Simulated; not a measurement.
**The P atom: HSE06 and PBE0 beside PBE**

Aim: see what exact exchange does to the levels and moments, and what it costs. PBE is run first for comparison.

Computed with the unnamed code (DFT, plane waves (420 eV) with PBE-made PAW files, scalar-relativistic; functionals as named at each step, unless a step says otherwise).

## (1) The system in its box

A box of 14.0 × 14.4 × 14.8 Å, with unequal sides, keeps the periodic images far apart.

Coordinates:

```
P
1.0
    14.00000    0.00000    0.00000
     0.00000   14.40000    0.00000
     0.00000    0.00000   14.80000
P
1
Direct
  0.50000 0.50000 0.50000
```

## (2) PBE single point

The run with PBE.

Input file input.yaml:

```yaml
crystal:
  lattice:
    - [14.0, 0.0, 0.0]
    - [0.0, 14.4, 0.0]
    - [0.0, 0.0, 14.8]
  atoms:
    - { symbol: P, position: [0.5, 0.5, 0.5], spin: 3.0 }
  symmetry: { detect: false, time_reversal: true }
hamiltonian:
  xc: pbe
  pseudopotentials:
    kind: paw
    paw:
      P: "pseudopotentials/P.paw"
basis:
  ecutwfc: 420
  fft_grid_basis: typed
kpoints:
  mp_grid: { grid: [1, 1, 1], shift: [0, 0, 0] }
magnetization:
  spin_polarized: true
scf:
  occupations: { method: fermi_dirac, width: 0.01 }
```

Launch:

```console
dft run input.yaml --threads 4 --pin off --max-ram 10240MiB --backend cpu --events-out ev --progress --plain --runs-dir out
```

Standard output:

```text
Warning: RAYON_NUM_THREADS=4 ignored (pool sized by the plan → 4); use --threads N
Engine: dft, x86_64-unknown-linux-gnu
Pseudopotentials: kind: paw
Pseudopotential: P, paw, valence charge 5, recommended cutoff 420 eV (normal), <dir>
Functional definition: PBE
  parameter kappa = 0.804
  parameter beta = 0.06672455060314922
  exchange = pbe_x(kappa = kappa, mu = beta*pi^2/3)
  correlation = pbe_c(beta = beta)
Crystal: 1 atoms, lattice volume = 2983.680 Å³
Basis set: ecut = 420 eV, 58327 PW (Γ)
Bands: 8, of which v1, the nominal top of the filled ones, is band 3 counted from 1 (2 counted from 0)
Symmetry: 1 space group operations
k-points: 1
Non-local potential: P, projectors of the file, l = 0: 2, l = 1: 2, l = 2: 2
PAW form: soft (Blöchl's): semilocal exchange-correlation on the pseudo side does not see the compensation charge
PAW one-centre angular grid: P, 110 points (default); XC on 64 Gauss nodes
Initial density: superposition of atomic densities (neutral atoms: chi_scale 0, normalization atom)
Starting moments: Σ|m| = 3 μB on 1 of 1 site
Initial wavefunctions: pseudopotential atomic-orbital guess
Functional: x = pbe(κ = 0.804, μ = 0.2195149727645171), c = pbe(β = 0.06672455060314922)
iter 1 solved again at ethr=4.52e-4 eV; its pass at ethr=3.10e-3 eV (dr2=2.26e-2 eV) is discarded
SCF iter   1: F=—  HF=-752.173465 eV  |F-HF|=—  |Δ(HF+E_count)|=         —  Δρ=1.11e-3 (↑5.56e-4 ↓1.11e-3)  dr2=2.74e-2  dr2_m=1.85e-2  M=3.000 μB ∫|m|=3.000 μB  β_m=0.30  ethr=4.52e-4  ⟨swp⟩=1.0  Hψ=200  notcnv=0
eigensolver tolerance schedule calibrated: the retry pair's looser diagonalisation under-reported the residual by θ = 0.18 (0.21/decade); ethr = c·dr2/N_el runs at the constant in force after the calibration composes with the one it found (an armed cap, an earlier calibration), c = 2.3e-2
preconditioner: auto → Resta (q_TF=auto, 0.940 Å⁻¹)  ε∞=1.0  [insulator: Δε(μ)=2.548 eV  Ē_g=5.601 eV  σ=0.010 eV  W_gap=1.00  n_scr=32 (ndim 8)  ℏωp=1.2 eV  f_vac=0.927  D(μ)=0.00/eV (n_scr^D=0)  ε∞_Penn≈1.0  vacuum switching on, ρ_ref=2.3e-3 e/Å³]
spin=Collinear: Resta preconditioning applied to the charge; magnetization (m = ρ↑ − ρ↓) channel mixes plain (no charge-response kernel on spin).
SCF iter   2: F=—  HF=-752.179691 eV  |F-HF|=—  |Δ(HF+E_count)|=   6.23e-3  Δρ=7.72e-4 (↑5.28e-4 ↓7.72e-4)  dr2=6.36e-3  dr2_m=1.14e-2  M=3.000 μB ∫|m|=3.000 μB  β_m=1.00  ethr=1.24e-4  ⟨swp⟩=2.5  Hψ=29  notcnv=0
spin-set hold released at iteration 2 (site moments show no strong build): the magnetisation degrees of freedom join the quasi-Newton model from the next iteration; the mixer history was kept
SCF iter   3: F=—  HF=-752.197504 eV  |F-HF|=—  |Δ(HF+E_count)|=   1.78e-2  Δρ=1.74e-4 (↑1.74e-4 ↓6.64e-5)  dr2=4.15e-4  dr2_m=3.84e-4  M=3.000 μB ∫|m|=3.000 μB  β_m=0.30  ethr=2.88e-5  ⟨swp⟩=6.5  Hψ=61  notcnv=0
SCF iter   4: F=—  HF=-752.198741 eV  |F-HF|=—  |Δ(HF+E_count)|=   1.24e-3  Δρ=1.23e-4 (↑1.23e-4 ↓1.55e-5)  dr2=8.23e-4  dr2_m=8.17e-5  M=3.000 μB ∫|m|=3.000 μB  β_m=0.56  ethr=1.88e-6  ⟨swp⟩=4.0  Hψ=42  notcnv=0
SCF iter   5: F=—  HF=-752.198823 eV  |F-HF|=—  |Δ(HF+E_count)|=   8.20e-5  Δρ=5.89e-6 (↑5.89e-6 ↓1.63e-6)  dr2=1.96e-6  dr2_m=3.09e-7  M=3.000 μB ∫|m|=3.000 μB  β_m=0.56  ethr=1.88e-6  ⟨swp⟩=4.0  Hψ=42  notcnv=0
SCF iter   6: F=—  HF=-752.198823 eV  |F-HF|=—  |Δ(HF+E_count)|=   1.72e-8  Δρ=1.11e-6 (↑1.11e-6 ↓6.65e-7)  dr2=5.03e-8  dr2_m=8.94e-9  M=3.000 μB ∫|m|=3.000 μB  β_m=0.75  ethr=4.54e-10  ⟨swp⟩=1.5  Hψ=52  notcnv=0
SCF iter   7: F=-752.198823 eV  HF=-752.198823 eV  |F-HF|=5.34e-10  |Δ(HF+E_count)|=   1.55e-9  Δρ=1.67e-7 (↑1.67e-7 ↓9.49e-8)  dr2=2.03e-9  dr2_m=2.92e-10  M=3.000 μB ∫|m|=3.000 μB  ethr=2.28e-10  ⟨swp⟩=2.0  Hψ=27  notcnv=0
SCF 1 converged in 7 iterations: F = -752.198823 eV  dr2 = 2.03e-9
iteration 7: the least curvature of the free energy that was read at this close is 0.686 (0.977 in the run's own bands): not negative
SCF converged after 7 iterations
Magnetization: 3.0000 μB (4.0000 up, 1.0000 down)
Absolute magnetization: 3.0004 μB (∫|ρ↑−ρ↓|, with the PAW one-centre terms)
Spin contamination: 0.0005 ħ² per cell (⟨S²⟩ above its minimum at these occupations)
Per-site moments (μB) at R_I (Å): [(2.9999934195673066, 5.775)]
Free energy (F): -752.198823 eV
Harris-Foulkes:  -752.198823 eV  (|F-HF|=5.34e-10)
Internal energy: -752.198823 eV  (E = F + TS)
E sigma→0 (E₀):  -752.198823 eV
Fermi energy:    -4.921759 eV
--- Per-component energies (eV) ---
  E_band       = -45.324911
  E_kinetic    = 65.733458
  E_local      = -297.144025  (includes V_loc(G=0)·N_el)
  E_nonlocal   = 34.401364
  E_hartree    = 107.761756
  E_xc         = -58.279095
  E_vxc        = -56.326859  (∫ρ·V_xc dr)
  E_paw        = -569.225639  (= ΣΔE_a)
  E_vpaw       = -7.511971  (= ΣTr[D̂ρ^β])
  E_aug_tail   = 0.000003  (compensation charges beyond the density's cutoff)
  E_ewald      = -35.446645
  E_smearing   = -0.000000  (= −TS)
  E_closure    = 0.000000  (closes the sum)
  Σ components = -752.198823   (vs F -752.198823, Δ=0.00e0)
--- Band table (eV) ---
  k-point 0 ↑: bands = ["-14.7213", "-6.2031", "-6.2031", "-6.2031", "-0.4914", "0.3467", "0.4264", "0.4535"]
  k-point 0 ↓: bands = ["-11.9942", "-3.6404", "-3.6404", "-3.6404", "0.0012", "0.6660", "0.7357", "0.7533"]
```

Wall time 16 s (4 threads of Intel Xeon Platinum 8259CL at 2.50GHz (Skylake/Cascade Lake), shared host); peak memory 1.5 GiB.

## (3) HSE06

The run with HSE06.

input.yaml, as its differences from that of step 2:

```diff
@@ -9,3 +9,3 @@
 hamiltonian:
-  xc: pbe
+  xc: hse06
   pseudopotentials:
```

Launch:

```console
dft run input.yaml --threads 4 --pin off --max-ram 10240MiB --backend cpu --events-out ev --progress --plain --runs-dir out
```

Standard output:

```text
Warning: RAYON_NUM_THREADS=4 ignored (pool sized by the plan → 4); use --threads N
Engine: dft, x86_64-unknown-linux-gnu
Pseudopotentials: kind: paw
Pseudopotential: P, paw, valence charge 5, recommended cutoff 420 eV (normal), <dir>
Functional definition: HSE06
  parameter a = 0.25
  parameter omega = 0.11/bohr
  exchange = pbe_x - a*pbe_x_sr(omega) + a*exact_x_sr(omega)
  correlation = pbe_c
Crystal: 1 atoms, lattice volume = 2983.680 Å³
Basis set: ecut = 420 eV, 58327 PW (Γ)
Bands: 8, of which v1, the nominal top of the filled ones, is band 3 counted from 1 (2 counted from 0)
Symmetry: 1 space group operations
k-points: 1
Non-local potential: P, projectors of the file, l = 0: 2, l = 1: 2, l = 2: 2
PAW form: soft (Blöchl's): semilocal exchange-correlation on the pseudo side does not see the compensation charge
PAW frozen core: P, regenerated for the run's functional, and the local potential with it (the file was generated under x = pbe(κ = 0.804, μ = 0.2195149727645171), c = pbe(β = 0.06672455060314922))
PAW one-centre angular grid: P, 110 points (default); XC on 64 Gauss nodes
Initial density: superposition of atomic densities (neutral atoms: chi_scale 0, normalization atom)
Starting moments: Σ|m| = 3 μB on 1 of 1 site
Initial wavefunctions: pseudopotential atomic-orbital guess
Functional: x = pbe(κ = 0.804, μ = 0.2195149727645171), c = pbe(β = 0.06672455060314922), warm-up for x = pbe(κ = 0.804, μ = 0.2195149727645171) + 0.25 (exact − pbe) at short range (hse, ω = 0.20786987370883472 Å⁻¹), c = pbe(β = 0.06672455060314922); HSE06 as pw.x's `hse` composes it (authors' and Libxc's form: `xc: wpbeh`)
iter 1 solved again at ethr=1.74e-4 eV; its pass at ethr=1.00e-1 eV (dr2=8.71e-3 eV) is discarded
SCF iter   1: F=—  HF=-752.170969 eV  |F-HF|=—  |Δ(HF+E_count)|=         —  Δρ=1.11e-3 (↑5.71e-4 ↓1.11e-3)  dr2=2.58e-2  dr2_m=1.87e-2  M=3.000 μB ∫|m|=3.000 μB  β_m=0.30  ethr=1.74e-4  ⟨swp⟩=20.0  Hψ=189  notcnv=2  reapply=2
eigensolver tolerance schedule calibrated: the retry pair's looser diagonalisation under-reported the residual by θ = 0.66 (0.24/decade); ethr = c·dr2/N_el runs at the constant in force after the calibration composes with the one it found (an armed cap, an earlier calibration), c = 1.7e-2
preconditioner: auto → none  [insulator: Δε(μ)=2.547 eV  Ē_g=5.604 eV  σ=0.010 eV  W_gap=1.00  n_scr=32 (ndim 8)  ℏωp=1.2 eV  f_vac=0.927  D(μ)=0.00/eV (n_scr^D=0)]
SCF iter   2: F=—  HF=-752.178157 eV  |F-HF|=—  |Δ(HF+E_count)|=   7.19e-3  Δρ=7.68e-4 (↑5.51e-4 ↓7.68e-4)  dr2=5.47e-3  dr2_m=1.17e-2  M=3.000 μB ∫|m|=3.000 μB  β_m=0.30  ethr=8.95e-5  ⟨swp⟩=8.0  Hψ=56  notcnv=0  defer=1
SCF iter   3: F=—  HF=-752.185475 eV  |F-HF|=—  |Δ(HF+E_count)|=   7.32e-3  Δρ=5.40e-4 (↑5.40e-4 ↓5.05e-4)  dr2=1.09e-4  dr2_m=7.44e-3  M=3.000 μB ∫|m|=3.000 μB  β_m=1.00  ethr=1.90e-5  ⟨swp⟩=5.5  Hψ=59  notcnv=0  defer=4
SCF iter   4: F=—  HF=-752.197661 eV  |F-HF|=—  |Δ(HF+E_count)|=   1.22e-2  Δρ=1.20e-4 (↑1.20e-4 ↓4.23e-5)  dr2=2.83e-4  dr2_m=1.79e-4  M=3.000 μB ∫|m|=3.000 μB  β_m=1.00  ethr=3.78e-7  ⟨swp⟩=6.0  Hψ=80  notcnv=0  defer=7
SCF iter   5: F=—  HF=-752.197832 eV  |F-HF|=—  |Δ(HF+E_count)|=   1.71e-4  Δρ=2.29e-5 (↑2.29e-5 ↓1.06e-5)  dr2=6.40e-5  dr2_m=1.36e-6  M=3.000 μB ∫|m|=3.000 μB  β_m=0.30  ethr=3.78e-7  ⟨swp⟩=9.5  Hψ=72  notcnv=0  defer=2
Mixer restart at iter 5: flushing history
spin-set hold released at iteration 5 (site moments contracting): the magnetisation degrees of freedom join the quasi-Newton model from the next iteration; the mixer history was flushed
SCF iter   6: F=—  HF=-752.197904 eV  |F-HF|=—  |Δ(HF+E_count)|=   7.14e-5  Δρ=1.23e-5 (↑1.23e-5 ↓3.46e-6)  dr2=1.53e-5  dr2_m=6.12e-7  M=3.000 μB ∫|m|=3.000 μB  β_m=0.63  ethr=2.22e-7  ⟨swp⟩=9.5  Hψ=50  notcnv=0
iter 7 solved again at ethr=7.56e-10 eV; its pass at ethr=5.32e-8 eV (dr2=2.18e-7 eV) is discarded
SCF iter   7: F=-752.198031 eV  HF=-752.198031 eV  |F-HF|=6.01e-7  |Δ(HF+E_count)|=   1.27e-4  Δρ=4.23e-6 (↑4.23e-6 ↓3.01e-6)  dr2=2.13e-7  dr2_m=3.41e-7  M=3.000 μB ∫|m|=3.000 μB  ethr=7.56e-10  ⟨swp⟩=2.5  Hψ=76  notcnv=0  defer=1
SCF 1 stopped early in 7 iterations: F = -752.198031 eV  dr2 = 2.13e-7
Initial density: handed on by an earlier stage of this run
Starting moments: Σ|m| = 3 μB on 1 of 1 site; this step starts from the density that it was given
Initial wavefunctions: those handed on with the density
Functional: x = pbe(κ = 0.804, μ = 0.2195149727645171) + 0.25 (exact − pbe) at short range (hse, ω = 0.20786987370883472 Å⁻¹), c = pbe(β = 0.06672455060314922); HSE06 as pw.x's `hse` composes it (authors' and Libxc's form: `xc: wpbeh`)
Exchange kernel: α = 0.2500, screened, ω = 0.2079 Å⁻¹, Wigner–Seitz truncation, v(0) = 1021.6430 eV·Å³, q-mesh 1×1×1, nearest image of the exchange supercell L = 14.00 Å, pair-density grid 60×64×64, without the augmentation charges, whose exchange is taken in its separable form (sized by the pseudopotential files, 96×100×100 at the most)
Frozen-core exchange: fock
SCF iter   1: F=—  HF=-752.784095 eV  |F-HF|=—  |Δ(HF+E_count)|=         —  Δρ=7.32e-5 (↑7.32e-5 ↓3.65e-5)  dr2=3.55e-4  dr2_m=2.32e-5  M=3.000 μB ∫|m|=3.000 μB  β_m=0.30  ethr=4.27e-8  ⟨swp⟩=20.0  Hψ=198  notcnv=6
preconditioner: auto → none  [insulator: Δε(μ)=4.080 eV  Ē_g=6.541 eV  σ=0.010 eV  W_gap=1.00  n_scr=32 (ndim 8)  ℏωp=1.2 eV  f_vac=0.933  D(μ)=0.00/eV (n_scr^D=0)]
SCF iter   2: F=—  HF=-752.784294 eV  |F-HF|=—  |Δ(HF+E_count)|=   1.99e-4  Δρ=5.62e-5 (↑5.62e-5 ↓2.78e-5)  dr2=1.94e-4  dr2_m=1.40e-5  M=3.000 μB ∫|m|=3.000 μB  β_m=0.58  ethr=4.27e-8  ⟨swp⟩=4.0  Hψ=36  notcnv=0  defer=2
SCF iter   3: F=—  HF=-752.784236 eV  |F-HF|=—  |Δ(HF+E_count)|=   5.78e-5  Δρ=2.75e-6 (↑2.75e-6 ↓1.05e-6)  dr2=1.09e-6  dr2_m=2.89e-8  M=3.000 μB ∫|m|=3.000 μB  β_m=0.60  ethr=4.27e-8  ⟨swp⟩=4.5  Hψ=48  notcnv=0  defer=4
SCF iter   4: F=-752.784237 eV  HF=-752.784237 eV  |F-HF|=3.83e-8  |Δ(HF+E_count)|=   8.47e-7  Δρ=1.33e-6 (↑1.33e-6 ↓5.92e-7)  dr2=1.08e-7  dr2_m=1.12e-8  M=3.000 μB ∫|m|=3.000 μB  ethr=1.04e-8  ⟨swp⟩=3.5  Hψ=37  notcnv=0  defer=2
SCF 2 stopped early in 4 iterations: F = -752.784237 eV  dr2 = 1.08e-7
hybrid outer 1: dexx = +2.749e-4 eV, tail = 2.84e-7 eV
Exchange kernel: α = 0.2500, screened, ω = 0.2079 Å⁻¹, Wigner–Seitz truncation, v(0) = 1021.6430 eV·Å³, q-mesh 1×1×1, nearest image of the exchange supercell L = 14.00 Å, pair-density grid 60×64×64, without the augmentation charges, whose exchange is taken in its separable form (sized by the pseudopotential files, 96×100×100 at the most)
Frozen-core exchange: fock
SCF iter   1: F=—  HF=-752.784238 eV  |F-HF|=—  |Δ(HF+E_count)|=         —  Δρ=3.87e-7 (↑3.87e-7 ↓2.20e-7)  dr2=1.78e-8  dr2_m=5.42e-10  M=3.000 μB ∫|m|=3.000 μB  β_m=0.30  ethr=2.84e-8  ⟨swp⟩=20.0  Hψ=145  notcnv=4
preconditioner: auto → none  [insulator: Δε(μ)=4.087 eV  Ē_g=6.532 eV  σ=0.010 eV  W_gap=1.00  n_scr=32 (ndim 8)  ℏωp=1.2 eV  f_vac=0.936  D(μ)=0.00/eV (n_scr^D=0)]
SCF iter   2: F=-752.784238 eV  HF=-752.784238 eV  |F-HF|=1.37e-8  |Δ(HF+E_count)|=   4.05e-9  Δρ=3.93e-7 (↑3.93e-7 ↓1.77e-7)  dr2=1.75e-8  dr2_m=4.59e-10  M=3.000 μB ∫|m|=3.000 μB  ethr=3.30e-10  ⟨swp⟩=3.5  Hψ=32  notcnv=0  defer=3
SCF 3 converged in 2 iterations: F = -752.784238 eV  dr2 = 1.75e-8
hybrid outer 2: dexx = +9.911e-9 eV, tail = 3.69e-8 eV, Δε = 4.15e-4 eV (about 2.22e-4 eV left of the loop's levels)
this state was not tested for a lower state beside it, because the functional holds exact exchange (a hybrid, or Hartree-Fock), whose exchange loop this test does not read (fock_operator); the stability check (scf.self_checks: high) cannot read this state: a pseudopotential is PAW: the check reads norm-conserving sets alone
hybrid SCF converged: 2 outer / 6 inner (+7 warm-up), last move |dexx| = 9.91e-9 eV, tail = 3.69e-8 eV
Magnetization: 3.0000 μB (4.0000 up, 1.0000 down)
Absolute magnetization: 3.0004 μB (∫|ρ↑−ρ↓|, with the PAW one-centre terms)
Spin contamination: 0.0004 ħ² per cell (⟨S²⟩ above its minimum at these occupations)
Per-site moments (μB) at R_I (Å): [(2.9999961882274047, 5.775)]
Free energy (F): -752.784238 eV
Frozen-core exchange: fock
Harris-Foulkes:  -752.784238 eV  (|F-HF|=1.37e-8)
Internal energy: -752.784238 eV  (E = F + TS)
E sigma→0 (E₀):  -752.784238 eV
Fermi energy:    -4.993132 eV
--- Per-component energies (eV) ---
  E_band       = -50.292350
  E_kinetic    = 65.743534
  E_local      = -296.996035  (includes V_loc(G=0)·N_el)
  E_nonlocal   = 34.169423
  E_hartree    = 107.895979
  E_xc         = -47.287694
  E_vxc        = -45.547135  (∫ρ·V_xc dr)
  E_exx        = -7.871182  (= α·E_x^exact, valence–valence)
  E_paw        = -572.915970  (= ΣΔE_a)
  E_vpaw       = -7.711036  (= ΣTr[D̂ρ^β])
  E_aug_tail   = 0.000003  (compensation charges beyond the density's cutoff)
  E_ewald      = -35.446645
  E_core_change = -0.075652  (= ΣΔE_core)
  E_smearing   = -0.000000  (= −TS)
  E_closure    = -0.000000  (closes the sum)
  Σ components = -752.784238   (vs F -752.784238, Δ=0.00e0)
--- Band table (eV) ---
  k-point 0 ↑: bands = ["-16.4619", "-7.0367", "-7.0367", "-7.0367", "-0.3756"]
  k-point 0 ↓: bands = ["-12.7203", "-2.9495", "-2.9495", "-2.9495", "0.0141"]
  guard bands above this table: 3 of the run's 8 bands. The solve was not asked for them (output.publish_guard_bands: true or output.eigenvalues: true publishes all)
```

It took 15 s on 4 threads of Intel Xeon Platinum 8259CL at 2.50GHz (Skylake/Cascade Lake), shared host; peak memory 1.7 GiB.

[end of part 1 of 2]
